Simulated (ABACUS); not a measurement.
# NaLaMnMoO6 (P1) in ABACUS: further runs, part 2 of 2

ABACUS 3.10.1.

## (6) Equation of state, PBE, collinear spin, ferromagnetic start, 15.79 Å³/atom (volume scaled by 1.06)

Input file run_abacus.py:

```python
"""ABACUS run from a structure file: ASE reads it, the script writes STRU, KPT and INPUT."""
import re
import subprocess
from ase.io import read
from ase.units import Bohr

atoms = read("NaLaMnMoO6.cif")
atoms = atoms[(-atoms.numbers).argsort(kind="stable")]  # ABACUS lists atoms element by element
pseudo = {'La': 'La.upf', 'Mo': 'Mo.upf', 'Mn': 'Mn.upf', 'Na': 'Na.upf', 'O': 'O.upf'}
orbital = {'La': 'La_confined-atom_8au_3s2p2d1f.orb', 'Mo': 'Mo_confined-atom_7au_3s2p2d1f.orb', 'Mn': 'Mn_confined-atom_7au_3s2p2d1f.orb', 'Na': 'Na_confined-atom_9au_3s2p1d.orb', 'O': 'O_confined-atom_6au_2s2p1d.orb'}
magmoms = [0.0, 1.0, 4.0, 0.0, 0.0, 0.0, 0.0, 0.0, 0.0, 0.0]
kmesh = [4, 4, 4]
params = {
    'suffix': 'NaLaMnMoO6',
    'calculation': 'scf',
    'basis_type': 'lcao',
    'pseudo_dir': './',
    'orbital_dir': './',
    'symmetry': 1,
    'dft_functional': 'pbe',
    'ecutwfc': 111,
    'pseudo_rcut': 7,
    'nspin': 2,
    'nbands': 55,
    'ks_solver': 'genelpa',
    'smearing_method': 'fd',
    'smearing_sigma': 0.00367493,
    'scf_thr': 1e-07,
    'scf_nmax': 100,
    'mixing_type': 'broyden',
    'mixing_beta': 0.4,
    'cal_force': 1,
    'cal_stress': 1,
    'out_mul': 1,
}

symbols = atoms.get_chemical_symbols()
elements = list(dict.fromkeys(symbols))
lines = ["ATOMIC_SPECIES"] + [f"{e} {atoms.get_masses()[symbols.index(e)]:.4f} {pseudo[e]}" for e in elements]
if orbital:
    lines += ["", "NUMERICAL_ORBITAL"] + [orbital[e] for e in elements]
lines += ["", "LATTICE_CONSTANT", f"{1 / Bohr:.10f}", "", "LATTICE_VECTORS"]
lines += [" ".join(f"{x:.10f}" for x in v) for v in atoms.cell]
lines += ["", "ATOMIC_POSITIONS", "Direct"]
for e in elements:
    lines += ["", e, "0.0", str(symbols.count(e))]
    for i, p in enumerate(atoms.get_scaled_positions(wrap=False)):
        if symbols[i] == e:
            mag = "" if magmoms is None else " mag " + " ".join(str(x) for x in (magmoms[i] if isinstance(magmoms[i], list) else [magmoms[i]]))
            lines.append(" ".join(f"{x:.10f}" for x in p) + " 1 1 1" + mag)
open("STRU", "w").write("\n".join(lines) + "\n")
open("KPT", "w").write("K_POINTS\n0\nGamma\n%d %d %d 0 0 0\n" % tuple(kmesh))
open("INPUT", "w").write("INPUT_PARAMETERS\n" + "".join(f"{k:<20s}{v}\n" for k, v in params.items()))

done = subprocess.run(['mpirun', '-np', '4', 'abacus'])
if done.returncode:
    raise SystemExit(done.returncode)
log = open("OUT.NaLaMnMoO6/running_scf.log").read()
print("final energy (eV):", re.findall(r"FINAL_ETOT_IS (\S+)", log))
```

Input file NaLaMnMoO6.cif:

```cif
data_NaLaMnMoO6
_cell_length_a 5.20956417
_cell_length_b 5.80597223
_cell_length_c 6.03629250
_cell_angle_alpha 117.98002654
_cell_angle_beta 98.88819231
_cell_angle_gamma 92.48491850
_space_group_name_H-M_alt 'P1'
_space_group_name_Hall 'P 1'
_space_group_IT_number 1
loop_
_space_group_symop_operation_xyz
'x,y,z'
loop_
_atom_site_label
_atom_site_type_symbol
_atom_site_symmetry_multiplicity
_atom_site_Wyckoff_symbol
_atom_site_fract_x
_atom_site_fract_y
_atom_site_fract_z
_atom_site_occupancy
Na1 Na 1 a 0.4077600000 0.3808600000 0.0751900000 1
La1 La 1 a 0.0369000000 0.6632500000 0.6859800000 1
Mn1 Mn 1 a 0.4427100000 0.0426800000 0.4063800000 1
Mo1 Mo 1 a 0.9025100000 0.9638700000 0.3044200000 1
O1 O 1 a 0.7362700000 0.6956900000 0.9941700000 1
O2 O 1 a 0.7228800000 0.9184600000 0.5529900000 1
O3 O 1 a 0.7011200000 0.2736800000 0.3729200000 1
O4 O 1 a 0.1922400000 0.7532500000 0.3666000000 1
O5 O 1 a 0.1792600000 0.0336500000 0.1167200000 1
O6 O 1 a 0.2003400000 0.2746200000 0.6319700000 1
```

Potentials or basis: PseudoDojo NC SR 0.4.1 PBE standard, DZP LCAO (the cutoffs set its grid).

Command:

```sh
$ OMP_NUM_THREADS=1 python run_abacus.py > log
```

Run time: 3.3 min. Hardware: 4 MPI ranks of AMD EPYC 7R43 (Zen 3), shared host; peak memory 1.6 GiB.

Results (log left out):

| Item | Value |
| --- | --- |
| Free energy | -9783.3858 eV |
| Pressure | -5.7 GPa |
| Largest force | 0.836 eV/Å |
| Band gap on the k mesh | 0.72 eV, indirect (least direct gap 0.89 eV) |
| Net moment | 3.00 μB per cell |
| Absolute moment | 4.13 μB per cell |
| Site moments | La +0.03; Mo -0.46; Mn +3.44; Na +0.00; O +0.03, -0.03, -0.02, +0.07 μB |
| Mulliken charges | La +1.72; Mo +0.97; Mn +0.62; Na +0.68; O -0.55, -0.60, -0.66, -0.69, -0.72, -0.77 e |

Caveat: the atomic orbitals were generated for these runs and aren't a published set; Mulliken charges move with the basis; spin-orbit coupling is left out, which moves the levels of the heavy elements; the basis of atomic orbitals isn't converged, which shifts pressures, moduli and gaps; a cell with one magnetic atom can't hold antiferromagnetic order, which such compounds often take.

## (7) Equation of state, PBE, collinear spin, ferromagnetic start

No new run: the results of the series are fitted here.

Results:

```yaml
Equilibrium_volume: 15.06 Å³/atom
Bulk_modulus_at_fixed_shape_and_positions: 134 GPa
Pressure_derivative_of_the_bulk_modulus: "4.4 (rough: it moves with the points fitted)"
```

Energy against volume, from the lowest point:
```csv
volume (Å³/atom),energy (meV/atom)
14.002,34.83
14.597,5.76
15.193,0.00
15.789,13.07
```

Caveat: the atomic orbitals were generated for these runs and aren't a published set; the cell was scaled at fixed shape and fractional positions, which overstates the stiffness of a crystal with free parameters, most of all of layers and chains; the basis of atomic orbitals isn't converged, which shifts pressures, moduli and gaps. Spin-orbit coupling is left out, which matters for the levels of La.

## (8) Band structure, PBE, collinear spin, ferromagnetic start

Input file INPUT:

```
INPUT_PARAMETERS
suffix              NaLaMnMoO6
calculation         nscf
basis_type          lcao
pseudo_dir          ./
orbital_dir         ./
symmetry            -1
dft_functional      pbe
ecutwfc             111.0
pseudo_rcut         7
nspin               2
nbands              59
ks_solver           scalapack_gvx
smearing_method     fd
smearing_sigma      0.00367493
scf_thr             1e-07
scf_nmax            100
mixing_type         broyden
mixing_beta         0.4
init_chg            file
out_band            1
```

Input file STRU:

```
ATOMIC_SPECIES
La 138.9055 La.upf
Mo 95.9500 Mo.upf
Mn 54.9380 Mn.upf
Na 22.9898 Na.upf
O 15.9990 O.upf

NUMERICAL_ORBITAL
La_confined-atom_8au_2s1p1d.orb
Mo_confined-atom_7au_2s1p1d.orb
Mn_confined-atom_7au_2s1p1d.orb
Na_confined-atom_9au_2s1p.orb
O_confined-atom_6au_1s1p.orb

LATTICE_CONSTANT
1.8897261246

LATTICE_VECTORS
5.1093552900 0.0000000000 0.0000000000
-0.2468840460 5.6889365890 0.0000000000
-0.9147081167 -2.8198443095 5.1244834547

ATOMIC_POSITIONS
Direct

La
0.0
1
0.0369000000 0.6632500000 0.6859800000 1 1 1 mag 0

Mo
0.0
1
0.9025100000 0.9638700000 0.3044200000 1 1 1 mag 1

Mn
0.0
1
0.4427100000 0.0426800000 0.4063800000 1 1 1 mag 4

Na
0.0
1
0.4077600000 0.3808600000 0.0751900000 1 1 1 mag 0

O
0.0
6
0.7362700000 0.6956900000 0.9941700000 1 1 1 mag 0
0.7228800000 0.9184600000 0.5529900000 1 1 1 mag 0
0.7011200000 0.2736800000 0.3729200000 1 1 1 mag 0
0.1922400000 0.7532500000 0.3666000000 1 1 1 mag 0
0.1792600000 0.0336500000 0.1167200000 1 1 1 mag 0
0.2003400000 0.2746200000 0.6319700000 1 1 1 mag 0
```

Input file KPT:

```
K_POINTS
11
Line
0.50000000 0.00000000 0.00000000 6 // X
0.00000000 0.00000000 0.00000000 6 // G
0.00000000 -0.50000000 0.00000000 1 // Y
0.50000000 -0.50000000 0.00000000 6 // L
0.00000000 0.00000000 0.00000000 6 // G
0.00000000 0.50000000 -0.50000000 1 // Z
0.50000000 0.50000000 -0.50000000 6 // N
0.00000000 0.00000000 0.00000000 6 // G
0.00000000 0.00000000 -0.50000000 1 // M
0.50000000 0.00000000 -0.50000000 6 // R
0.00000000 0.00000000 0.00000000 1 // G
```

Potentials or basis: PseudoDojo NC SR 0.4.1 PBE standard, SZ LCAO (the cutoffs set its grid).

Command:

```sh
$ OMP_NUM_THREADS=1 mpirun -np 4 abacus > log
```

running log:

```text
ABACUS v3.10.1

               Atomic-orbital Based Ab-initio Computation at UStc

 ------------------------------------------------------------------------------------

 READING GENERAL INFORMATION
                           global_out_dir = OUT.NaLaMnMoO6/
                           global_in_card = INPUT
                               pseudo_dir = ./
                              orbital_dir = ./
                                    DSIZE = 4
                                    GSIZE = 1

 READING UNITCELL INFORMATION
                                    ntype = 5
                  lattice constant (Bohr) = 1.88973
              lattice constant (Angstrom) = 1

 READING ATOM TYPE 1
                               atom label = La
                      L=0, number of zeta = 2
                      L=1, number of zeta = 1
                      L=2, number of zeta = 1
             number of atom for this type = 1
               magnetization of element 1 = 0

 READING ATOM TYPE 2
                               atom label = Mo
                      L=0, number of zeta = 2
                      L=1, number of zeta = 1
                      L=2, number of zeta = 1
             number of atom for this type = 1
               magnetization of element 2 = 1

 READING ATOM TYPE 3
                               atom label = Mn
                      L=0, number of zeta = 2
                      L=1, number of zeta = 1
                      L=2, number of zeta = 1
             number of atom for this type = 1
               magnetization of element 3 = 4

 READING ATOM TYPE 4
                               atom label = Na
                      L=0, number of zeta = 2
                      L=1, number of zeta = 1
             number of atom for this type = 1
               magnetization of element 4 = 0

 READING ATOM TYPE 5
                               atom label = O
                      L=0, number of zeta = 1
                      L=1, number of zeta = 1
             number of atom for this type = 6
               magnetization of element 5 = 0

                        TOTAL ATOM NUMBER = 10
DIRECT COORDINATES
    atom                   x                   y                   z     mag                  vx                  vy                  vz
taud_La1            0.0369000000        0.6632500000        0.6859800000  0.0000        0.0000000000        0.0000000000        0.0000000000
taud_Mo1            0.9025100000        0.9638700000        0.3044200000  1.0000        0.0000000000        0.0000000000        0.0000000000
taud_Mn1            0.4427100000        0.0426800000        0.4063800000  4.0000        0.0000000000        0.0000000000        0.0000000000
taud_Na1            0.4077600000        0.3808600000        0.0751900000  0.0000        0.0000000000        0.0000000000        0.0000000000
taud_O1            0.7362700000        0.6956900000        0.9941700000  0.0000        0.0000000000        0.0000000000        0.0000000000
taud_O2            0.7228800000        0.9184600000        0.5529900000  0.0000        0.0000000000        0.0000000000        0.0000000000
taud_O3            0.7011200000        0.2736800000        0.3729200000  0.0000        0.0000000000        0.0000000000        0.0000000000
taud_O4            0.1922400000        0.7532500000        0.3666000000  0.0000        0.0000000000        0.0000000000        0.0000000000
taud_O5            0.1792600000        0.0336500000        0.1167200000  0.0000        0.0000000000        0.0000000000        0.0000000000
taud_O6            0.2003400000        0.2746200000        0.6319700000  0.0000        0.0000000000        0.0000000000        0.0000000000

                          Volume (Bohr^3) = 1005.18
                             Volume (A^3) = 148.952

 Lattice vectors: (Cartesian coordinate: in unit of a_0)
             +5.10936                  +0                  +0
            -0.246884            +5.68894                  +0
            -0.914708            -2.81984            +5.12448
 Reciprocal vectors: (Cartesian coordinate: in unit of 2 pi/a_0)
            +0.195719         +0.00849368          +0.0396093
                   -0            +0.17578          +0.0967262
                   +0                  -0           +0.195142
 The esolver type has been set to : ksdft_lcao

[... 125 lines left out ...]
        3            920          39712
        4            918          39712
 --------------- sum -------------------
        4           3675         158849
                            number of |g| = 34247
                                  max |g| = 40.1611
                                  min |g| = 0.0402545

----------- Double Check Mixing Parameters Begin ------------
mixing_type: broyden
mixing_beta: 0.4
mixing_gg0: 1
mixing_gg0_min: 0.1
mixing_beta_mag: 1.6
mixing_gg0_mag: 0
mixing_ndim: 8
----------- Double Check Mixing Parameters End ------------

 SETUP K-POINTS
                                    nspin = 2
                                   nkstot = 46
K-POINTS DIRECT COORDINATES
 KPOINTS    DIRECT_X    DIRECT_Y    DIRECT_Z  WEIGHT
       1  0.50000000  0.00000000  0.00000000  1.0000
       2  0.41666667  0.00000000  0.00000000  1.0000
       3  0.33333333  0.00000000  0.00000000  1.0000
       4  0.25000000  0.00000000  0.00000000  1.0000
       5  0.16666667  0.00000000  0.00000000  1.0000
       6  0.08333333  0.00000000  0.00000000  1.0000
[... 22 lines left out ...]
      29  0.33333333  0.33333333 -0.33333333  1.0000
      30  0.25000000  0.25000000 -0.25000000  1.0000
[... 16 further k points ...]

           k-point number in this process = 46
       minimum distributed K point number = 46
                             nks(nspin=2) = 92
                          nkstot(nspin=2) = 92

[... K-POINTS CARTESIAN COORDINATES: 92 rows ...]

[... K-POINTS DIRECT COORDINATES: 92 rows ...]

 SETUP PLANE WAVES FOR WAVE FUNCTIONS
     energy cutoff for wavefunc (unit:Ry) = 111
              fft grid for wave functions = [ 72, 75, 75 ]
                    number of plane waves = 22541
                         number of sticks = 989

 PARALLEL PW FOR WAVE FUNCTIONS
     PROC   COLUMNS(POT)             PW
        1            247           5635
        2            247           5635
        3            248           5637
        4            247           5634
 --------------- sum -------------------
        4            989          22541

 SET NONLOCAL PSEUDOPOTENTIAL PROJECTORS
 SET NONLOCAL PSEUDOPOTENTIAL PROJECTORS
 SET NONLOCAL PSEUDOPOTENTIAL PROJECTORS
 SET NONLOCAL PSEUDOPOTENTIAL PROJECTORS
 SET NONLOCAL PSEUDOPOTENTIAL PROJECTORS
 max number of nonlocal projetors among all species is 8

 -------------------------------------------
 NONSELF-CONSISTENT
 -------------------------------------------

 SETUP SEARCHING RADIUS FOR PROGRAM TO SEARCH ADJACENT ATOMS
                  longest orb rcut (Bohr) = 9
   longest nonlocal projector rcut (Bohr) = 2.14
                     search radius (Bohr) = 22.3
              searching radius is (Bohr)) = 22.3
         searching radius unit is (Bohr)) = 1.89
                         PeriodicBoundary = 1
                        Radius(unit:lat0) = 11.8
                                   glayer = [ 4, 4, 4 ]
                             glayer_minus = [ 3, 3, 3 ]

Find the coordinate range of the input atom(unit:lat0).
                                  min_tau = [ -19.4, -26.4, -15 ]
                                  max_tau = [ 22.9, 30.2, 20.5 ]
                                BoxNumber = [ 7, 7, 7 ]

 SETUP EXTENDED REAL SPACE GRID FOR GRID INTEGRATION
                          real space grid = [ 72, 75, 75 ]
                 big cell numbers in grid = [ 18, 15, 15 ]
             meshcell numbers in big cell = [ 4, 5, 5 ]
                        extended fft grid = [ 18, 15, 14 ]
                dimension of extened grid = [ 55, 46, 44 ]
                            UnitCellTotal = 48
              Atom number in sub-FFT-grid = 10
    Local orbitals number in sub-FFT-grid = 59
                                ParaV.nnr = 13852
                                 init_chg = file
 try to read charge from file
 Read in the charge density: OUT.NaLaMnMoO6//NaLaMnMoO6-CHARGE-DENSITY.restart

 LCAO ALGORITHM --------------- ION=   1  ELEC=   1--------------------------------
[... levels at 92 k points of this process ...]

          total magnetism (Bohr mag/cell) = 3.00000
       absolute magnetism (Bohr mag/cell) = 3.57216
                        nelec for spin up = 44.0000
                      nelec for spin down = 41.0000

 Density error is 0.00000000000
----------------------------------------------------------
     Energy           Rydberg                 eV
----------------------------------------------------------
 E_KohnSham     -718.2824143624      -9772.7336085250
 E_KS(sigma->0) -718.2824099576      -9772.7335485959
 E_Harris       -718.2824143624      -9772.7336085250
 E_band         -59.0856007422       -803.9008398465
 E_one_elec     -442.6743586688      -6022.8936363915
 E_Hartree      262.5711476691       3572.4637386993
 E_xc           -139.0903619258      -1892.4214590736
 E_Ewald        -399.0888326274      -5429.8821319011
 E_entropy(-TS) -0.0000088094        -0.0001198582
 E_descf        0.0000000000         0.0000000000
 E_exx          0.0000000000         0.0000000000
 E_Fermi        0.7071791768         9.6216663109
----------------------------------------------------------

 charge density convergence is achieved
 final etot is -9772.7336085 eV
 EFERMI = 9.6216663109 eV

 STATE ENERGY(eV) AND OCCUPATIONS    NSPIN == 2
SPIN UP :
 1/46 kpoint (Cartesian) = 0.097860 0.0042468 0.019805 (4947 pws)
       1       -71.8455      0.0217391
       2       -53.9863      0.0217391
       3       -43.3306      0.0217391
       4       -41.0267      0.0217391
       5       -40.8308      0.0217391
       6       -40.5968      0.0217391
[... 356 lines left out ...]
      58        20.3744        0.00000
      59        22.5550        0.00000

[... levels at 86 further k points ...]

 --------------------------------------------
 !FINAL_ETOT_IS -9772.733608525026 eV
 --------------------------------------------

 Output bands in file: OUT.NaLaMnMoO6/BANDS_1.dat

 Output bands in file: OUT.NaLaMnMoO6/BANDS_2.dat
```

It took 8.4 s on 4 MPI ranks of Intel Xeon Platinum 8375C at 2.90GHz (Ice Lake), shared host; peak memory 0.72 GiB.

These settings aren't checked as converged: the numbers below hold their error.

What came out:

- Band gap along the path: 0.66 eV, indirect (least direct gap 1.00 eV)

Caveat: the atomic orbitals were generated for these runs and aren't a published set; the density is read from an earlier self-consistent run, whose mesh may be coarse; spin-orbit coupling is left out, which moves the levels of the heavy elements; the basis of atomic orbitals isn't converged, which shifts pressures, moduli and gaps.
